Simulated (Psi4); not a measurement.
**BSiN2H5 (SMILES N[SiH]1BN1): B3LYP/6-31G(d) (Cartesian functions)**

Aim: the energy change on altering one bond length of BSiN2H5 at B3LYP/6-31G* (Cartesian functions), from 2 runs. 

The calculation is run with Psi4 1.11.

1 further run of the same task is left out (set aside as unsound or not needed). Runs told in other sessions of the task aren't counted.

**1. The molecule**

BSiN2H5 has 9 atoms, charge 0, and is taken as a singlet. As SMILES, `N[SiH]1BN1`. Geometry: relaxed at PBE0-D4/def2-TZVP. This is one conformer, not always the lowest.

Bond lengths: N1–Si2 1.702 Å, Si2–B3 1.914 Å, Si2–N4 1.755 Å, B3–N4 1.389 Å, N1–H5 1.006 Å, N1–H6 1.005 Å, Si2–H7 1.482 Å, B3–H8 1.190 Å, N4–H9 1.011 Å. Some angles: N1–Si2–B3 127.2°, N1–Si2–N4 121.8°, B3–Si2–N4 44.2°, Si2–B3–N4 61.8°, Si2–N4–B3 74.0°, N1–Si2–H7 105.5°, B3–Si2–H7 127.1°, N4–Si2–H7 113.4°, Si2–N1–H5 122.6°, Si2–N1–H6 123.2°.

**2. Energy and forces at B3LYP/6-31G(d) (Cartesian functions)**

The input, input.inp:

```
memory 2200 MB

molecule {
  N
  Si 1 r2
  B 2 r3 1 a3
  N 3 r4 2 a4 1 d4
  H 1 r5 2 a5 4 d5
  H 1 r6 5 a6 2 d6
  H 2 r7 1 a7 6 d7
  H 3 r8 4 a8 2 d8
  H 4 r9 3 a9 8 d9

  r2 = 1.70207
  r3 = 1.914206
  a3 = 127.23337
  r4 = 1.389339
  a4 = 61.77956
  d4 = 99.73395
  r5 = 1.00553
  a5 = 122.55607
  d5 = -107.4643
  r6 = 1.005143
  a6 = 112.85974
  d6 = -166.95653
  r7 = 1.482017
  a7 = 105.47236
  d7 = -170.86196
  r8 = 1.190185
  a8 = 134.38438
  d8 = 178.29311
  r9 = 1.010714
  a9 = 135.16131
  d9 = -0.87641
  symmetry c1
  no_reorient
  no_com
}

set basis 6-31G*
set reference rks
set puream false
set e_convergence 1e-09
set d_convergence 1e-08
set scf_type pk
set dft_radial_points 99
set dft_spherical_points 590

E, wfn = gradient('b3lyp', return_wfn=True)
oeprop(wfn, 'WIBERG_LOWDIN_INDICES', 'QUADRUPOLE', 'MAYER_INDICES', title='B3LYP')
print_variables()
```

The run is started by

```bash
$ psi4 -n 1 input.inp input.out
```

input.out:

```text
[...]
  Running in c1 symmetry.
[...]
  Nuclear repulsion =  149.962672959193355
[...]
  Multiplicity = 1
[...]
  Nalpha       = 19
  Nbeta        = 19
[...]
    Number of basis functions: 74
[...]
   @RKS iter   1:  -426.42097893984521    3.37664e-03   1.36574e-02 ADIIS/DIIS
[...]
   @RKS iter  12:  -426.87888840876997   -2.10321e-12   4.43212e-09 DIIS
[...]
    Orbital Energies [Eh]
    ---------------------
    Doubly Occupied:
       1A    -66.134074     2A    -14.322243     3A    -14.313704
       4A     -6.742277     5A     -5.279527     6A     -3.639988
       7A     -3.638100     8A     -3.636615     9A     -0.860915
      10A     -0.840531    11A     -0.573834    12A     -0.500069
      13A     -0.485216    14A     -0.425031    15A     -0.378707
      16A     -0.336221    17A     -0.296300    18A     -0.271519
      19A     -0.225826
[...]
  @RKS Final Energy:  -426.87888840876997
   => Energetics <=
    Nuclear Repulsion Energy =            149.9626729591933554
    One-Electron Energy =                -884.3304553114753617
    Two-Electron Energy =                 340.4020064216092010
    DFT Exchange-Correlation Energy =     -32.9131124780971618
    Empirical Dispersion Energy =           0.0000000000000000
    VV10 Nonlocal Energy =                  0.0000000000000000
    Total Energy =                       -426.8788884087699671
[...]
  -Total Gradient:
     Atom            X                  Y                   Z
    ------   -----------------  -----------------  -----------------
       1        0.001469128817    -0.001156615295     0.004258579356
       2        0.006399109052    -0.005552946752    -0.002855621288
       3        0.001978557203     0.004006451633    -0.002415289269
       4       -0.003718533183     0.002325987910    -0.003282227471
       5       -0.001802103601    -0.003918294390     0.003161189574
       6        0.000630554552     0.004174108580     0.003018600756
       7        0.000176440361    -0.000960163396     0.000163261194
       8        0.000344520993     0.000303677362    -0.000272841814
       9       -0.005479856813     0.000784314785    -0.001770506127
[...]
 Multipole Moments:
 ------------------------------------------------------------------------------------
     Multipole            Electronic (a.u.)      Nuclear  (a.u.)        Total (a.u.)
 ------------------------------------------------------------------------------------
 L = 1.  Multiply by 2.5417464519 to convert [e a0] to [Debye]
 Dipole X            :         -0.2017411            0.8197576            0.6180165
 Dipole Y            :         -1.0198146            1.1019657            0.0821511
 Dipole Z            :          1.6005971           -2.1668282           -0.5662310
 Magnitude           :                                                    0.8422059
 L = 2.  Multiply by 1.3450342976 to convert [e a0^2] to [Debye ang]
 Quadrupole XX       :        -66.8839145           43.7069831          -23.1769313
 Quadrupole XY       :         15.2426341          -15.5814297           -0.3387955
[...]
```

It took 23 s on 1 thread of Intel Xeon Platinum 8259CL at 2.50GHz (Skylake/Cascade Lake), shared host; peak memory 1.2 GiB.

**3. The distorted shape**

The input, run.py:

```python
import psi4

psi4.set_memory('2200 MB')
psi4.set_num_threads(1)
psi4.core.set_output_file('run.log', False)

m = psi4.geometry("""
0 1
N     -2.05252225     4.33578006     0.11725940
Si     0.48925009     0.33164693     1.00249971
B     -0.44200694    -3.07231673     0.20824782
N      1.22926684    -1.83605790    -1.39537377
H     -1.26545132     6.06525741     0.10724385
H     -3.79862919     4.31537102    -0.63012729
H      2.72347329     1.17333095     2.46647054
H     -1.40085398    -5.10679588     0.21618467
H      2.14294943    -2.28959217    -3.01014474
units bohr
symmetry c1
""")

psi4.set_options(dict(puream=False, e_convergence=1e-09, d_convergence=1e-08, scf_type='pk', dft_radial_points=99, dft_spherical_points=590))

E, wfn = psi4.gradient("b3lyp/6-31G*", return_wfn=True)
psi4.oeprop(wfn, "DIPOLE", "LOWDIN_CHARGES", "QUADRUPOLE")
print('gradient / Eh bohr^-1')
print(E.np.round(6))
print(f'energy = {wfn.energy():.10f} Eh')
for k, v in sorted(psi4.core.scalar_variables().items()):
    print(f'{k:45s} {v:18.10f}')
```

The run is started by

```bash
$ python run.py
```

run.log (excerpt; [...] marks lines left out):

```text
[...]
  Running in c1 symmetry.
[...]
  Nuclear repulsion =  134.061429663950577
[...]
  Multiplicity = 1
[...]
  Nalpha       = 19
  Nbeta        = 19
[...]
    Number of basis functions: 74
[...]
   @RKS iter   1:  -426.23295706771768   -2.10852e-01   1.43776e-02 ADIIS/DIIS
[...]
   @RKS iter  14:  -426.76216366976519   -7.38964e-13   2.94599e-09 DIIS
[...]
    Orbital Energies [Eh]
    ---------------------
    Doubly Occupied:
       1A    -66.189111     2A    -14.361423     3A    -14.273624
       4A     -6.782881     5A     -5.329979     6A     -3.690592
       7A     -3.689344     8A     -3.686029     9A     -0.892019
      10A     -0.753743    11A     -0.605800    12A     -0.489888
      13A     -0.440601    14A     -0.421974    15A     -0.369456
      16A     -0.347684    17A     -0.290013    18A     -0.266274
      19A     -0.175850
[...]
  @RKS Final Energy:  -426.76216366976519
   => Energetics <=
    Nuclear Repulsion Energy =            134.0614296639505767
    One-Electron Energy =                -852.0745451107493409
    Two-Electron Energy =                 324.0281116373527652
    DFT Exchange-Correlation Energy =     -32.7771598603191805
    Empirical Dispersion Energy =           0.0000000000000000
    VV10 Nonlocal Energy =                  0.0000000000000000
    Total Energy =                       -426.7621636697651866
[...]
  -Total Gradient:
     Atom            X                  Y                   Z
    ------   -----------------  -----------------  -----------------
       1       -0.032538417390     0.054662312045    -0.027627571471
       2        0.036284800446    -0.059885807723     0.011522860621
       3        0.006030146965     0.007141954578     0.004601169763
       4        0.000411896116    -0.002260808250    -0.001457261511
       5       -0.011287122950    -0.000449581839     0.003632424301
       6        0.002550578085     0.009466134277     0.006564393840
       7        0.001453975190    -0.006842093441     0.001182068614
       8        0.000339204766    -0.001979244460    -0.002331719801
       9       -0.003250142735     0.000140934152     0.003913715050
[...]
 Multipole Moments:
 ------------------------------------------------------------------------------------
[...]
```

On the terminal:

```text
gradient / Eh bohr^-1
[[-0.032538  0.054662 -0.027628]
 [ 0.036285 -0.059886  0.011523]
 [ 0.00603   0.007142  0.004601]
 [ 0.000412 -0.002261 -0.001457]
 [-0.011287 -0.00045   0.003632]
 [ 0.002551  0.009466  0.006564]
 [ 0.001454 -0.006842  0.001182]
 [ 0.000339 -0.001979 -0.002332]
 [-0.00325   0.000141  0.003914]]
energy = -426.7621636698 Eh
CURRENT ENERGY                                   -426.7621636698
CURRENT REFERENCE ENERGY                         -426.7621636698
DD SOLVATION ENERGY                                 0.0000000000
DFT FUNCTIONAL TOTAL ENERGY                      -426.7621636698
DFT TOTAL ENERGY                                 -426.7621636698
DFT VV10 ENERGY                                     0.0000000000
DFT XC ENERGY                                     -32.7771598603
GRID ELECTRONS ALPHA                               19.0000000554
GRID ELECTRONS BETA                                19.0000000554
GRID ELECTRONS TOTAL                               38.0000001108
NUCLEAR REPULSION ENERGY                          134.0614296640
ONE-ELECTRON ENERGY                              -852.0745451107
PCM POLARIZATION ENERGY                             0.0000000000
PE ENERGY                                           0.0000000000
SCF ITERATION ENERGY                             -426.7621636698
SCF ITERATIONS                                     14.0000000000
SCF TOTAL ENERGY                                 -426.7621636698
TWO-ELECTRON ENERGY                               324.0281116374
XC GRID RADIAL POINTS                              99.0000000000
XC GRID SPHERICAL POINTS                          590.0000000000
XC GRID TOTAL POINTS                           501231.0000000000
```

Run time: 24 s. Hardware: 1 thread of Intel Xeon Platinum 8259CL at 2.50GHz (Skylake/Cascade Lake), shared host; peak memory 1.1 GiB.

**4. Outcome**

At B3LYP/6-31G* (Cartesian functions):

```
                                                          quantity          value
                                         first shape: total energy  -426.87889 Eh
                                        first shape: dipole moment         2.14 D
                                          first shape: HOMO energy       -6.15 eV
                                          first shape: LUMO energy        0.20 eV
                                        first shape: HOMO–LUMO gap        6.35 eV
                             first shape: largest force on an atom     0.460 eV/Å
                                     distorted shape: total energy  -426.76216 Eh
                                    distorted shape: dipole moment         2.75 D
                                      distorted shape: HOMO energy       -4.79 eV
                                      distorted shape: LUMO energy       -1.62 eV
                                    distorted shape: HOMO–LUMO gap        3.16 eV
                         distorted shape: largest force on an atom     3.649 eV/Å
energy change with the N1–Si2 bond stretched from 1.702 to 2.553 Å       3.176 eV
```

In words: With the N1–Si2 bond stretched from 1.702 to 2.553 Å the energy rises by 3.18 eV (73 kcal/mol). The first shape isn't relaxed at this level, so the change isn't measured from a minimum. The largest force (first shape) is 0.46 eV/Å: the shape isn't a stationary point for this species at this level.
